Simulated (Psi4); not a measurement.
# C2BeN2 (Be(CN)2): HF/6-31G (density fitting)

What is the energy change on altering one bond length of C2BeN2 (Be(CN)2) at HF/6-31G (density fitting)? 

Program for the calculation: Psi4 1.11.

2 further runs of the same task are left out: 1 that didn't finish, 1 set aside as unsound or not needed.

**1. The molecule**

C2BeN2: 5 atoms, total charge 0, spin state singlet. SMILES: `N#[C][Be][C]#N`. The shape comes from GFN2-xTB, which is rough for such elements, and wasn't checked as a minimum.

Bond lengths: Be1–C2 1.678 Å, C2–N3 1.150 Å, Be1–C4 1.677 Å, C4–N5 1.150 Å. Angles: Be1–C2–N3 179.5°, C2–Be1–C4 178.8°, Be1–C4–N5 179.6°.

**2. Energy and forces at HF/6-31G (density fitting)**

The input, input.json:

```json
{
  "schema_name": "qcschema_input",
  "schema_version": 1,
  "molecule": {
    "schema_name": "qcschema_molecule",
    "schema_version": 2,
    "symbols": ["Be", "C", "N", "C", "N"],
    "geometry": [0.02838369, 0.02906399, -0.00054802, 0.02156178, 0.0234326, 3.17016675, -0.00308025, 0.01717761, 5.34253921, -0.00606602, -0.01462648, -3.17007227, -0.04079919, -0.05504772, -5.34210458],
    "molecular_charge": 0,
    "molecular_multiplicity": 1
  },
  "driver": "gradient",
  "model": {
    "method": "scf",
    "basis": "6-31G"
  },
  "keywords": {}
}
```

Command:

```
$ psi4 --qcschema input.json -n 1 --memory 1600MB
```

stdout:

```text
[...]
  Running in c1 symmetry.
[...]
  Nuclear repulsion =   84.415901786074613
[...]
  Multiplicity = 1
[...]
  Nalpha       = 15
  Nbeta        = 15
[...]
    Number of basis functions: 45
[...]
   @DF-RHF iter   1:  -199.13222170877108   -1.73490e+00   8.03260e-03 ADIIS/DIIS
[...]
   @DF-RHF iter  10:  -199.20824524756097   -1.00613e-11   9.35374e-09 DIIS
[...]
    Orbital Energies [Eh]
    ---------------------
    Doubly Occupied:
       1A    -15.629764     2A    -15.629687     3A    -11.281458
       4A    -11.281421     5A     -4.786486     6A     -1.270197
       7A     -1.270019     8A     -0.708485     9A     -0.695081
      10A     -0.570527    11A     -0.564938    12A     -0.506324
      13A     -0.506323    14A     -0.498061    15A     -0.498060
[...]
  @DF-RHF Final Energy:  -199.20824524756097
   => Energetics <=
    Nuclear Repulsion Energy =             84.4159017860746133
    One-Electron Energy =                -435.8546297827706439
    Two-Electron Energy =                 152.2304827491350352
    Total Energy =                       -199.2082452475609671
[...]
 Multipole Moments:
 ------------------------------------------------------------------------------------
     Multipole            Electronic (a.u.)      Nuclear  (a.u.)        Total (a.u.)
 ------------------------------------------------------------------------------------
 L = 1.  Multiply by 2.5417464519 to convert [e a0] to [Debye]
 Dipole X            :          0.0517231           -0.0157384            0.0359847
 Dipole Y            :          0.0532439           -0.0160084            0.0372354
 Dipole Z            :         -0.0013314            0.0002957           -0.0010357
 Magnitude           :                                                    0.0517924
[...]
  -Total Gradient:
     Atom            X                  Y                   Z
    ------   -----------------  -----------------  -----------------
       1        0.000388330263     0.000692235856    -0.000139001572
       2        0.000009076987    -0.000333826406     0.019127939930
       3       -0.000115924160     0.000031336103    -0.006612920950
       4       -0.000290090277    -0.000431198667    -0.018742112000
       5        0.000008607187     0.000041453115     0.006366094591
[...]
```

The result, in JSON:

```text
{
 "driver": "gradient",
 "model": {
  "method": "scf",
  "basis": "6-31G"
 },
 "success": true,
 "return_result": [0.000388330263283949, 0.0006922358559893673, -0.00013900157215116011, 9.076986658643899e-06, -0.0003338264056538336, 0.019127939929650895, -0.00011592416000402381, 3.133610252536523e-05, -0.006612920949712553, -0.00029009027681588945, -0.00043119866744291413, -0.018742112000471378, 8.60718686940265e-06, 4.145311460357695e-05, 0.006366094591199856],
 "properties": {
  "calcinfo_nbasis": 45,
  "calcinfo_nmo": 45,
  "calcinfo_nalpha": 15,
  "calcinfo_nbeta": 15,
  "calcinfo_natom": 5,
  "nuclear_repulsion_energy": 84.4159017860746,
  "return_energy": -199.20824524756097,
  "return_gradient": [0.000388330263283949, 0.0006922358559893673, -0.00013900157215116011, 9.076986658643899e-06, -0.0003338264056538336, 0.019127939929650895, -0.00011592416000402381, 3.133610252536523e-05, -0.006612920949712553, -0.00029009027681588945, -0.00043119866744291413, -0.018742112000471378, 8.60718686940265e-06, 4.145311460357695e-05, 0.006366094591199856],
  "scf_one_electron_energy": -435.85462978277064,
  "scf_two_electron_energy": 152.23048274913504,
  "scf_dipole_moment": [0.0359846782190707, 0.037235449101156184, -0.001035706513205309],
  "scf_total_energy": -199.20824524756097,
  "scf_total_gradient": [0.000388330263283949, 0.0006922358559893673, -0.00013900157215116011, 9.076986658643899e-06, -0.0003338264056538336, 0.019127939929650895, -0.00011592416000402381, 3.133610252536523e-05, -0.006612920949712553, -0.00029009027681588945, -0.00043119866744291413, -0.018742112000471378, 8.60718686940265e-06, 4.145311460357695e-05, 0.006366094591199856],
  "scf_iterations": 10
 }
}
```

Run time: 2 s. Hardware: 1 thread of AMD EPYC 7B13 (Zen 3), shared host; peak memory 0.2 GiB.

**3. The distorted shape at the same level**

The input, c2ben2.py:

```python
import psi4

psi4.set_memory('1600 MB')
psi4.set_num_threads(1)
psi4.core.set_output_file('output.dat', False)

molecule = psi4.geometry("""
0 1
Be     0.03315902     0.03300596    -2.22006726
C      0.02156178     0.02343260     3.17016675
N     -0.00308025     0.01717761     5.34253921
C     -0.00129068    -0.01068451    -5.38959150
N     -0.03602385    -0.05110575    -7.56162381
units au
""")

psi4.set_options(dict(basis='6-31G'))

result = psi4.gradient('hf', molecule=molecule)
print('gradient / Eh bohr^-1')
print(result.np.round(6))
```

Command:

```
$ python c2ben2.py
```

output.dat:

```text
[...]
  Running in c1 symmetry.
[...]
  Nuclear repulsion =   75.459681230027684
[...]
  Multiplicity = 1
[...]
  Nalpha       = 15
  Nbeta        = 15
[...]
    Number of basis functions: 45
[...]
   @DF-RHF iter   1:  -198.91401865238944   -1.81553e+00   1.04618e-02 ADIIS/DIIS
[...]
   @DF-RHF iter  12:  -199.05561071521646   -1.16529e-12   5.11865e-09 DIIS
[...]
    Orbital Energies [Eh]
    ---------------------
    Doubly Occupied:
       1A    -15.672486     2A    -15.544529     3A    -11.323276
       4A    -11.248746     5A     -4.922359     6A     -1.308388
       7A     -1.201116     8A     -0.750110     9A     -0.606952
      10A     -0.558486    11A     -0.539391    12A     -0.539390
      13A     -0.441346    14A     -0.431598    15A     -0.431597
[...]
  @DF-RHF Final Energy:  -199.05561071521646
   => Energetics <=
    Nuclear Repulsion Energy =             75.4596812300276838
    One-Electron Energy =                -417.9910469219742026
    Two-Electron Energy =                 143.4757549767300588
    Total Energy =                       -199.0556107152164600
[...]
 Multipole Moments:
 ------------------------------------------------------------------------------------
     Multipole            Electronic (a.u.)      Nuclear  (a.u.)        Total (a.u.)
 ------------------------------------------------------------------------------------
 L = 1.  Multiply by 2.5417464519 to convert [e a0] to [Debye]
 Dipole X            :          0.0549792           -0.0167672            0.0382120
 Dipole Y            :          0.0537403           -0.0168577            0.0368826
 Dipole Z            :         -2.6339823            0.4784797           -2.1555027
 Magnitude           :                                                    2.1561568
[...]
  -Total Gradient:
     Atom            X                  Y                   Z
    ------   -----------------  -----------------  -----------------
       1        0.000439204469     0.000583234478    -0.046200969519
       2       -0.000273160604    -0.000273875243     0.085219818043
       3        0.000102018415     0.000057529087    -0.019697927694
       4       -0.000220787233    -0.000341190684    -0.023343143442
       5       -0.000047275047    -0.000025697638     0.004022222611
[...]
```

The script printed:

```text
gradient / Eh bohr^-1
[[ 4.3900e-04  5.8300e-04 -4.6201e-02]
 [-2.7300e-04 -2.7400e-04  8.5220e-02]
 [ 1.0200e-04  5.8000e-05 -1.9698e-02]
 [-2.2100e-04 -3.4100e-04 -2.3343e-02]
 [-4.7000e-05 -2.6000e-05  4.0220e-03]]
```

It took 2.1 s on 1 thread of AMD EPYC 7B13 (Zen 3), shared host; peak memory 0.2 GiB.

**4. Results**

At HF/6-31G (density fitting):

```
                                                          quantity          value
                                         first shape: total energy  -199.20825 Eh
                                        first shape: dipole moment         0.13 D
                                          first shape: HOMO energy      -13.55 eV
                                          first shape: LUMO energy        0.51 eV
                                        first shape: HOMO–LUMO gap       14.07 eV
                             first shape: largest force on an atom     0.984 eV/Å
                                     distorted shape: total energy  -199.05561 Eh
                                    distorted shape: dipole moment         5.48 D
                                      distorted shape: HOMO energy      -11.74 eV
                                      distorted shape: LUMO energy       -0.90 eV
                                    distorted shape: HOMO–LUMO gap       10.85 eV
                         distorted shape: largest force on an atom     4.382 eV/Å
energy change with the Be1–C2 bond stretched from 1.678 to 2.852 Å       4.153 eV
```

**Reading.** With the Be1–C2 bond stretched from 1.678 to 2.852 Å the energy rises by 4.15 eV (96 kcal/mol). The first shape isn't relaxed at this level, so the change isn't measured from a minimum. A restricted reference can't describe the breaking bond well at this length. The largest force (first shape) is 0.98 eV/Å: the shape isn't a stationary point for this species at this level.
